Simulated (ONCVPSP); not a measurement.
# Carbon: generating and testing an ONCV potential

Do these settings give a usable potential? It is generated, then checked for transferability, scattering, ghosts and hardness.

The numbers are computed with ONCVPSP 4.0.1 (PBE, scalar-relativistic, spin-unpolarised reference atom).

**1. The atom and the settings**

Typed settings, in words:

```
element                 : carbon (C, Z = 6)
type                    : optimised norm-conserving Vanderbilt (ONCV)
frozen core             : [He]
valence charge          : 4
reference configuration : 2s2 2p2
partial waves           : 2s: rc 0.85 bohr, ncon 5, nbas 10, qcut 9 1/bohr, 2 projectors, debl 3.1 Ha; 2p: rc 1.65 bohr, ncon 4, nbas 7, qcut 8.7 1/bohr, 2 projectors, debl 2 Ha; d scattering state at 0.24 Ha: rc 1.40 bohr, ncon 3, nbas 7, qcut 6.4 1/bohr, 2 projectors, debl 1.8 Ha
local potential         : polynomial inside 0.85 bohr (lpopt 2, dvloc0 3 Ha)
core correction         : Teter function, fcfact 3.75, rcfact 1.3
```

The nodes and maxima of the atom's own shells, from an earlier all-electron run, set the scale for the radii.

All-electron outer shells of the reference configuration (PBE, scalar-relativistic, ld1.x):

| shell | level (eV) | outermost node (bohr) | outermost maximum (bohr) |
| --- | --- | --- | --- |
| 1s | -273.38 | – | 0.17 |
| 2s | -13.75 | 0.38 | 1.22 |
| 2p | -5.29 | – | 1.20 |

**2. Generation**

C.dat

```
# ATOM AND REFERENCE CONFIGURATION
# atsym  z   nc   nv     iexc    psfile
  C 6.00    1    2        4      upf
#
#   n    l    f
    1    0    2.00
    2    0    2.00
    2    1    2.00
#
# PSEUDOPOTENTIAL AND OPTIMIZATION
# lmax
    2
#
#   l,   rc,      ep,       ncon, nbas, qcut
    0    0.85    0.00    5   10    9.00
    1    1.65    0.00    4    7    8.70
    2    1.40    0.24    3    7    6.40
#
# LOCAL POTENTIAL
# lloc, lpopt,  rc(5),   dvloc0
    4    2    0.85    3.00
#
# VANDERBILT-KLEINMAN-BYLANDER PROJECTORs
# l, nproj, debl
    0    2    3.10
    1    2    2.00
    2    2    1.80
#
# MODEL CORE CHARGE
# icmod, fcfact, rcfact
    3    3.75    1.30
#
# LOG DERIVATIVE ANALYSIS
# epsh1, epsh2, depsh
   -2.00    5.00    0.02
#
# OUTPUT GRID
# rlmax, drl
    6.00    0.01
#
# TEST CONFIGURATIONS
# ncnf
    4
# nvcnf
#   n    l    f
    2
    2    0    2.00
    2    1    1.00
#
    2
    2    0    2.00
    2    1    0.00
#
    2
    2    0    1.00
    2    1    0.00
#
    2
    2    0    2.00
    2    1    1.50
#
```

Started as:

```sh
$ oncvpsp.x < C.dat > C.out
```

The output, C.out (without the consistency checks and plot data):

```text
ONCVPSP  (Optimized Norm-Conservinng Vanderbilt PSeudopotential)
scalar-relativistic version 4.0.1

#   n    l    f        energy (Ha)
    1    0    2.00    -1.0046540E+01
    2    0    2.00    -5.0533470E-01
    2    1    2.00    -1.9423794E-01

Reference configufation results
  iterations    25
  all-electron total energy (Ha)   -3.77648101D+01

Begin loop to  construct optimized pseudo wave functions
and semi-local pseudopoentials for all angular momenta

   Wellstate for l =  0  n =  4
     eigenvalue =   2.5947
     asymptotic potential =   3.0947
     half-point radius =  3.0162

Calculating optimized projector #   1

 for l=   0

    Fraction of norm inside rc  0.121772
    Optimizing pswf for qcut=   8.98 a_B^-1,  ecut=  40.35 Ha
    Residual kinetic energy error=  1.39D-03 Ha

    Energy error per electron        Cutoff
         Ha          eV             Ha
         0.01000     0.27211       11.89
         0.00100     0.02721       55.13
         0.00010     0.00272      370.30
         0.00001     0.00027      426.54

Calculating optimized projector #   2

 for l=   0

    Fraction of norm inside rc  0.053063
    Optimizing pswf for qcut=   8.98 a_B^-1,  ecut=  40.35 Ha
    Residual kinetic energy error=  3.69D-03 Ha

    Energy error per electron        Cutoff
         Ha          eV             Ha
         0.01000     0.27211       26.28
         0.00100     0.02721      108.86
         0.00010     0.00272      478.91
         0.00001     0.00027      541.46

   Wellstate for l =  1  n =  4
     eigenvalue =   1.8058
     asymptotic potential =   2.3058
     half-point radius =  3.8074

Calculating optimized projector #   1

 for l=   1

    Fraction of norm inside rc  0.530044
    Optimizing pswf for qcut=   8.69 a_B^-1,  ecut=  37.79 Ha
    Residual kinetic energy error=  9.39D-08 Ha

    Energy error per electron        Cutoff
         Ha          eV             Ha
         0.01000     0.27211       14.98
         0.00100     0.02721       21.53
         0.00010     0.00272       26.83
         0.00001     0.00027       31.08

Calculating optimized projector #   2

 for l=   1

    Fraction of norm inside rc  0.121870
    Optimizing pswf for qcut=   8.69 a_B^-1,  ecut=  37.79 Ha
    Residual kinetic energy error=  1.83D-06 Ha

    Energy error per electron        Cutoff
         Ha          eV             Ha
         0.01000     0.27211       17.58
         0.00100     0.02721       24.75
         0.00010     0.00272       30.29
         0.00001     0.00027       34.62

   Wellstate for l =  2  n =  3
     eigenvalue =   0.2400
     asymptotic potential =   0.7400
     half-point radius =  8.1918

   Wellstate for l =  2  n =  4
     eigenvalue =   2.0400
     asymptotic potential =   2.5400
     half-point radius =  3.3095

Calculating optimized projector #   1

 for l=   2

    Fraction of norm inside rc  0.004305
    Optimizing pswf for qcut=   6.39 a_B^-1,  ecut=  20.44 Ha
    Residual kinetic energy error=  7.42D-07 Ha

    Energy error per electron        Cutoff
         Ha          eV             Ha
         0.01000     0.27211        1.11
         0.00100     0.02721        3.71
         0.00010     0.00272        8.61
         0.00001     0.00027       14.34

Calculating optimized projector #   2

 for l=   2

    Fraction of norm inside rc  0.141608
    Optimizing pswf for qcut=   6.39 a_B^-1,  ecut=  20.44 Ha
    Residual kinetic energy error=  1.26D-04 Ha

    Energy error per electron        Cutoff
         Ha          eV             Ha
         0.01000     0.27211        9.20
         0.00100     0.02721       15.63
         0.00010     0.00272       20.96
         0.00001     0.00027       38.15

Construct Vanderbilt / Kleinmman-Bylander projectors

B matrix Hermiticity error, ll=   0
   1   2   -9.9456E-05

  Orthonormal projector coefficients -4.1477E+01  3.2932E+00

B matrix Hermiticity error, ll=   1
   1   2   -5.4590E-05

  Orthonormal projector coefficients -4.4085E+00 -5.2246E-01

B matrix Hermiticity error, ll=   2
   1   2    5.3487E-06

  Orthonormal projector coefficients -2.0217E+00 -8.4866E-01

Model core correction analysis
  based on d2Exc/dn_idn_j

d2excae - all-electron derivatives

   -5.038905D-02   -4.242127D-02
   -4.242534D-02   -3.933224D-02

d2excps - pseudofunction derivatives with no core correction

   -5.001831D-02   -4.448952D-02
   -4.449205D-02   -4.231373D-02

rms 2nd derivative error    2.096169E-03

rmatch, rhocmatch    0.5647    2.6433

Teter function model core charge with specified parameters

d2excps - pseudofunction derivatives with core correction

   -4.995217D-02   -4.433120D-02
   -4.433450D-02   -4.198793D-02

rms 2nd derivative error    1.906326E-03

Pseudoatom total energy   -5.369223

Diagnostic tests using Vanderbilt-Kleinman-Bylander pseudopotentials
  1 or more projectors used as specified by nproj input data

   l    rcore       rmatch      e in        delta e   norm test  slope test

   0   0.8532584   0.8791652  -0.5053347   0.0000025   1.0000407   1.0000309
   0   0.8532584   0.8791652   2.5946653   0.0000691   1.0001597   1.0001597

   1   1.6575111   1.7078368  -0.1942379  -0.0000014   1.0000159   1.0000246
   1   1.6575111   1.7078368   1.8057621   0.0000136   1.0000809   1.0000809

   2   1.4018870   1.4444513   0.2400000  -0.0000546   1.0000352   1.0000352
   2   1.4018870   1.4444513   2.0400000  -0.0000127   1.0000771   1.0000771

 Testing for bound ghosts
   n   l    E NL Schr. Eq   E Basis Diag.   E Cutoff

       0                       -6.699097    610.57  WARNING - GHOST(-)
   1   0       -0.505332       -0.321229    610.57

   2   1       -0.194239       -0.185261     80.60

 Testing for highly-localized positive-energy ghosts
       l    <radius>/rc     E Basis Diag.   E Cutoff

Test configuration 0

   n   l     f        eae           eps        diff
   1   0  2.0000  -10.04653975
   2   0  2.0000   -0.50533470   -0.50533221    2.49D-06
   2   1  2.0000   -0.19423794   -0.19423938   -1.44D-06

    Total energies and differences
      AE_ref= -3.77648101D+01  AE_tst= -3.77648101D+01  dif=  0.00D+00
      PS_ref= -5.36922255D+00  PS_tst= -5.36922255D+00  dif=  1.33D-14
      PSP excitation error= -1.33D-14

Test configuration 1

   n   l     f        eae           eps        diff
   1   0  2.0000  -10.59828850
   2   0  2.0000   -0.94660504   -0.94624057    3.64D-04
   2   1  1.0000   -0.62491307   -0.62346963    1.44D-03

    Total energies and differences
      AE_ref= -3.77648101D+01  AE_tst= -3.73656641D+01  dif=  3.99D-01
      PS_ref= -5.36922255D+00  PS_tst= -4.97053088D+00  dif=  3.99D-01
      PSP excitation error=  4.54D-04

Test configuration 2

   n   l     f        eae           eps        diff
   1   0  2.0000  -11.33875003
   2   0  2.0000   -1.48389780   -1.47937145    4.53D-03

    Total energies and differences
      AE_ref= -3.77648101D+01  AE_tst= -3.64779494D+01  dif=  1.29D+00
      PS_ref= -5.36922255D+00  PS_tst= -4.08737493D+00  dif=  1.28D+00
      PSP excitation error=  5.01D-03

Test configuration 3

   n   l     f        eae           eps        diff
   1   0  2.0000  -12.19649715
   2   0  1.0000   -2.06185373   -2.04982734    1.20D-02

    Total energies and differences
      AE_ref= -3.77648101D+01  AE_tst= -3.47068548D+01  dif=  3.06D+00
      PS_ref= -5.36922255D+00  PS_tst= -2.32381032D+00  dif=  3.05D+00
      PSP excitation error=  1.25D-02

Test configuration 4

   n   l     f        eae           eps        diff
   1   0  2.0000  -10.29720877
   2   0  2.0000   -0.71206079   -0.71205760    3.19D-06
   2   1  1.5000   -0.39397036   -0.39363225    3.38D-04

    Total energies and differences
      AE_ref= -3.77648101D+01  AE_tst= -3.76191655D+01  dif=  1.46D-01
      PS_ref= -5.36922255D+00  PS_tst= -5.22363736D+00  dif=  1.46D-01
      PSP excitation error=  5.94D-05
```

Wall time 4 s (1 thread, shared host).

Partial waves on a coarse radial grid (AE all-electron, PS pseudo):

| r (bohr) | 2p AE | 2p PS | 2s AE | 2s PS |
| --- | --- | --- | --- | --- |
| 0.082 | 0.0335 | 0.0158 | -0.3064 | 0.0502 |
| 0.165 | 0.1080 | 0.0620 | -0.3421 | 0.1000 |
| 0.248 | 0.1974 | 0.1332 | -0.2450 | 0.1565 |
| 0.330 | 0.2868 | 0.2202 | -0.0941 | 0.2147 |
| 0.413 | 0.3714 | 0.3160 | 0.0736 | 0.2798 |
| 0.495 | 0.4459 | 0.4096 | 0.2328 | 0.3547 |
| 0.578 | 0.5106 | 0.4959 | 0.3769 | 0.4302 |
| 0.660 | 0.5645 | 0.5680 | 0.4983 | 0.5105 |
| 0.742 | 0.6091 | 0.6246 | 0.5983 | 0.5990 |
| 0.825 | 0.6449 | 0.6660 | 0.6782 | 0.6781 |
| 0.908 | 0.6719 | 0.6933 | 0.7379 | 0.7379 |
| 0.990 | 0.6906 | 0.7088 | 0.7792 | 0.7792 |
| 1.072 | 0.7023 | 0.7158 | 0.8052 | 0.8052 |
| 1.155 | 0.7080 | 0.7166 | 0.8183 | 0.8183 |
| 1.238 | 0.7085 | 0.7132 | 0.8203 | 0.8203 |
| 1.320 | 0.7045 | 0.7066 | 0.8134 | 0.8134 |
| 1.402 | 0.6969 | 0.6976 | 0.7995 | 0.7995 |
| 1.485 | 0.6862 | 0.6863 | 0.7797 | 0.7797 |
| 1.568 | 0.6730 | 0.6730 | 0.7556 | 0.7556 |
| 1.650 | 0.6581 | 0.6581 | 0.7287 | 0.7287 |
| 1.733 | 0.6415 | 0.6415 | 0.6992 | 0.6992 |
| 1.815 | 0.6239 | 0.6239 | 0.6685 | 0.6685 |
| 1.898 | 0.6053 | 0.6053 | 0.6367 | 0.6367 |
| 1.980 | 0.5864 | 0.5864 | 0.6050 | 0.6050 |
| 2.062 | 0.5671 | 0.5671 | 0.5733 | 0.5733 |
| 2.145 | 0.5474 | 0.5474 | 0.5417 | 0.5417 |

Densities times 4π (e/bohr³); a dash where the program caps the true core:

| r (bohr) | pseudo valence | true core | model core |
| --- | --- | --- | --- |
| 0.082 | 0.8232 | – | 9.529 |
| 0.248 | 1.374 | – | 6.882 |
| 0.413 | 2.089 | 13.18 | 3.524 |
| 0.578 | 2.58 | 2.293 | 1.211 |
| 0.742 | 2.721 | 0.4057 | 0.2518 |
| 0.908 | 2.487 | 0.07262 | 0.02221 |
| 1.072 | 2.02 | 0.01357 | 0.000101 |
| 1.238 | 1.542 | 0.002532 | 0.0002044 |
| 1.402 | 1.146 | 0.0004902 | 1.57e-05 |
| 1.568 | 0.833 | 9.382e-05 | 8.217e-06 |
| 1.733 | 0.5996 | 1.836e-05 | 2.833e-06 |
| 1.898 | 0.4285 | 3.641e-06 | 4.648e-07 |
| 2.062 | 0.3059 | 7.498e-07 | 6.498e-07 |

**3. The configuration tests of the same run**

Energies count from the reference configuration 2s2 2p2; the error is all-electron less pseudo.

| valence configuration | charge | ΔE all-electron (eV) | error AE − PS (meV) |
| --- | --- | --- | --- |
| 2s2 2p1 | +1 | 10.861 | +12 |
| 2s2 2p0 | +2 | 35.017 | +136 |
| 2s1 2p0 | +3 | 83.210 | +340 |
| 2s2 2p1.5 | +0.5 | 3.963 | +1.6 |

**4. Scattering by logarithmic derivatives**

Taken from the files of the generation run. The phase is arctan(r·R′/R) of the radial function R, unwrapped, with energies in Ha. A pole is an energy at which the radial function vanishes at the test radius. The pseudo phase is shifted by a multiple of π to meet the all-electron one at the reference energy. Levels narrower than the energy grid can be missing from the poles. The last column is the largest difference on the grid between −0.5 and +0.5 Ha.

| channel | radius (bohr) | reference (Ha) | poles AE | poles PS | window around the reference with phases within 0.05 rad (Ha) | largest difference near zero (rad) |
| --- | --- | --- | --- | --- | --- | --- |
| s | 0.86 | -0.51 | none | none | the whole range | 0.000 |
| p | 1.68 | -0.19 | 0.74 | 0.74 | the whole range | 0.000 |
| d | 1.42 | 0.24 | none | none | the whole range | 0.000 |

Phases (rad) along the scan:

| E (Ha) | d AE | d PS | p AE | p PS |
| --- | --- | --- | --- | --- |
| -1.98 | 1.168 | 1.168 | 1.076 | 1.076 |
| -1.62 | 1.134 | 1.134 | 0.969 | 0.969 |
| -1.26 | 1.092 | 1.092 | 0.779 | 0.779 |
| -0.90 | 1.038 | 1.038 | 0.387 | 0.387 |
| -0.54 | 0.969 | 0.969 | -0.356 | -0.356 |
| -0.18 | 0.875 | 0.874 | -1.003 | -1.003 |
| 0.18 | 0.743 | 0.743 | -1.324 | -1.324 |
| 0.54 | 0.554 | 0.554 | -1.499 | -1.499 |
| 0.90 | 0.283 | 0.283 | -1.622 | -1.622 |
| 1.26 | -0.070 | -0.070 | -1.730 | -1.730 |
| 1.62 | -0.442 | -0.442 | -1.853 | -1.853 |
| 1.98 | -0.749 | -0.749 | -2.030 | -2.030 |
| 2.34 | -0.969 | -0.969 | -2.358 | -2.357 |
| 2.70 | -1.122 | -1.123 | -3.028 | -3.026 |
| 3.06 | -1.232 | -1.232 | -3.777 | -3.775 |
| 3.42 | -1.313 | -1.313 | -4.162 | -4.160 |
| 3.78 | -1.375 | -1.375 | -4.348 | -4.346 |
| 4.14 | -1.426 | -1.426 | -4.454 | -4.452 |
| 4.50 | -1.468 | -1.468 | -4.524 | -4.522 |
| 4.86 | -1.504 | -1.504 | -4.574 | -4.572 |

**5. Plane-wave cutoff and ghosts**

From the same output: the cutoffs (Ha) at which the residual kinetic energy of the hardest occupied pseudo-wave falls to 1 and 0.1 mHa per electron are 55 Ha and 370 Ha.

The program's own ghost test: GHOST(-) flagged for s at -182.3 eV; no localised positive-energy state flagged.

Cutoff (Ha) at which the first wave of each channel reaches a given error (Ha per electron):

| error | s | p | d |
| --- | --- | --- | --- |
| 1.0e-02 | 11.9 | 15.0 | 1.1 |
| 3.2e-03 | 17.6 | 18.4 | 2.2 |
| 1.0e-03 | 55.1 | 21.5 | 3.7 |
| 3.2e-04 | 240.5 | 24.4 | 5.9 |
| 1.0e-04 | 370.3 | 26.8 | 8.6 |
| 3.2e-05 | 403.7 | 29.1 | 11.4 |
| 1.0e-05 | 426.5 | 31.1 | 14.3 |

**6. Outcome**

```
                                                quantity                  value
  cutoffs for 1 and 0.1 mHa per electron, occupied waves       55 Ha and 370 Ha
                                            bound ghosts        s at -182.29 eV
                                          GHOST(+) flags     none at low energy
                            largest test error (AE − PS)  +340 meV, for 2s1 2p0
largest phase difference near zero energy, channels read              0.000 rad
 rms error of d²Exc/dn², without and with the model core      2.10 and 1.91 mHa
```

In words: It has a bound ghost (s), a state that the atom doesn't have, and that rules the file out. The worst unpolarised test, 2s1 2p0, is off by 340 meV on 83.2 eV; by total energies transferability rates as poor. That test lies far up in energy; among those under 40 eV, nearer to bonding, the largest error is 136 meV. The potential is hard: the looser tolerance needs 55 Ha. The tighter tolerance needs 370 Ha, and converged work needs a cutoff nearer that. At the looser tolerance the 2s wave is the slowest; 2p needs 22 Ha. Near zero energy the phases of the channels with partial waves agree within 0.001 rad.
